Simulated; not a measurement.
# TiNi: the cost of one run

All numbers below are computed with an electronic-structure code (DFT PBEsol, scalar-relativistic, plane waves, PAW).

1 further run of the same task is left out (it didn't finish). Runs told in other sessions of the task aren't counted.

**1. The system as given**

The cell holds 16 atoms (Ni8Ti8): a = 5.467 Å, b = 5.467 Å, c = 8.747 Å, α = 90.00°, β = 90.00°, γ = 120.00°.

The sites of an ideal hcp lattice, at a guessed lattice constant, take 8 Ti, 8 Ni (sublattices apart by semicolons), with a shake of 0.02 Å. Warren-Cowley parameters of the first shell (negative: unlike neighbours preferred): Ni-Ti +0.17. In a cell this small the draw can fall short of the order aimed at.

Structure file:

```
CELL_PARAMETERS angstrom
2.73346 -4.73448 0.00000
2.73346 4.73448 0.00000
0.00000 0.00000 8.74706
ATOMIC_POSITIONS crystal
Ti 0.32944 0.16639 0.12793
Ti 0.83919 0.16881 0.12688
Ti 0.32995 0.66977 0.12080
Ti 0.83312 0.66668 0.12522
Ti 0.66732 0.33097 0.87266
Ti 0.16308 0.33348 0.87423
Ti 0.66523 0.83384 0.37126
Ti 0.16119 0.83446 0.37464
Ni 0.33715 0.16855 0.62644
Ni 0.83389 0.17261 0.62828
Ni 0.32808 0.66671 0.62652
Ni 0.83138 0.66335 0.62839
Ni 0.66633 0.33745 0.37725
Ni 0.16892 0.33619 0.37376
Ni 0.66813 0.83787 0.87147
Ni 0.16572 0.83281 0.87361
```

**2. Relaxing on a coarse mesh**

A cheap relaxation: coarse mesh, no symmetry, loose thresholds.

The input, input.yaml:

```yaml
crystal:
  lattice:
    - [2.73345508, -4.73448306, 0.0]
    - [2.73345508, 4.73448306, 0.0]
    - [0.0, 0.0, 8.74705624]
  atoms:
    - { symbol: Ti, position: [0.3294393691, 0.1663898514, 0.127932639] }
    - { symbol: Ti, position: [0.8391853608, 0.1688099793, 0.1268840157] }
    - { symbol: Ti, position: [0.3299483424, 0.6697653547, 0.1207981915] }
    - { symbol: Ti, position: [0.8331243011, 0.6666823378, 0.1252165347] }
    - { symbol: Ti, position: [0.6673181982, 0.330969648, 0.8726566157] }
    - { symbol: Ti, position: [0.163081113, 0.3334775087, 0.8742274764] }
    - { symbol: Ti, position: [0.6652327747, 0.833835191, 0.3712629517] }
    - { symbol: Ti, position: [0.1611881343, 0.8344577592, 0.3746424293] }
    - { symbol: Ni, position: [0.3371496325, 0.1685537592, 0.6264403058], spin: 2.0 }
    - { symbol: Ni, position: [0.8338867772, 0.1726083938, 0.6282773904], spin: 2.0 }
    - { symbol: Ni, position: [0.3280793466, 0.666711058, 0.6265186461], spin: 2.0 }
    - { symbol: Ni, position: [0.8313817602, 0.6633465357, 0.6283923487], spin: 2.0 }
    - { symbol: Ni, position: [0.6663334724, 0.3374519483, 0.3772509819], spin: 2.0 }
    - { symbol: Ni, position: [0.1689217069, 0.3361878264, 0.3737646445], spin: 2.0 }
    - { symbol: Ni, position: [0.6681321946, 0.8378707889, 0.8714716155], spin: 2.0 }
    - { symbol: Ni, position: [0.1657185364, 0.8328108238, 0.8736133698], spin: 2.0 }
  symmetry: { detect: false }
basis:
  ecutwfc: 420
kpoints:
  mp_grid: { grid: [3, 3, 2], shift: [0.0, 0.0, 0.5] }
hamiltonian:
  xc: pbesol
scf:
  occupations: { method: gaussian, width: 0.1 }
  lower_state_search: "off"
output:
  forces: true
  stress: true
  eigenvalues: true
  populations: true
magnetization:
  spin_polarized: true
relax:
  adjacent_minimum: "off"
  f_tol: 0.04
  max_steps: 50
  cell: { stress_tol: 0.3 }
```

On the command line:

```bash
> dft run input.yaml --threads 4 --pin off --max-ram 9216MiB --backend cpu --events-out ev --progress --plain --runs-dir out
```

Q: Estimate wall time and peak memory on 4 threads of Intel Xeon 6975P-C (Granite Rapids), shared host.

About 6.6 min, with a peak of 1.4 GiB.
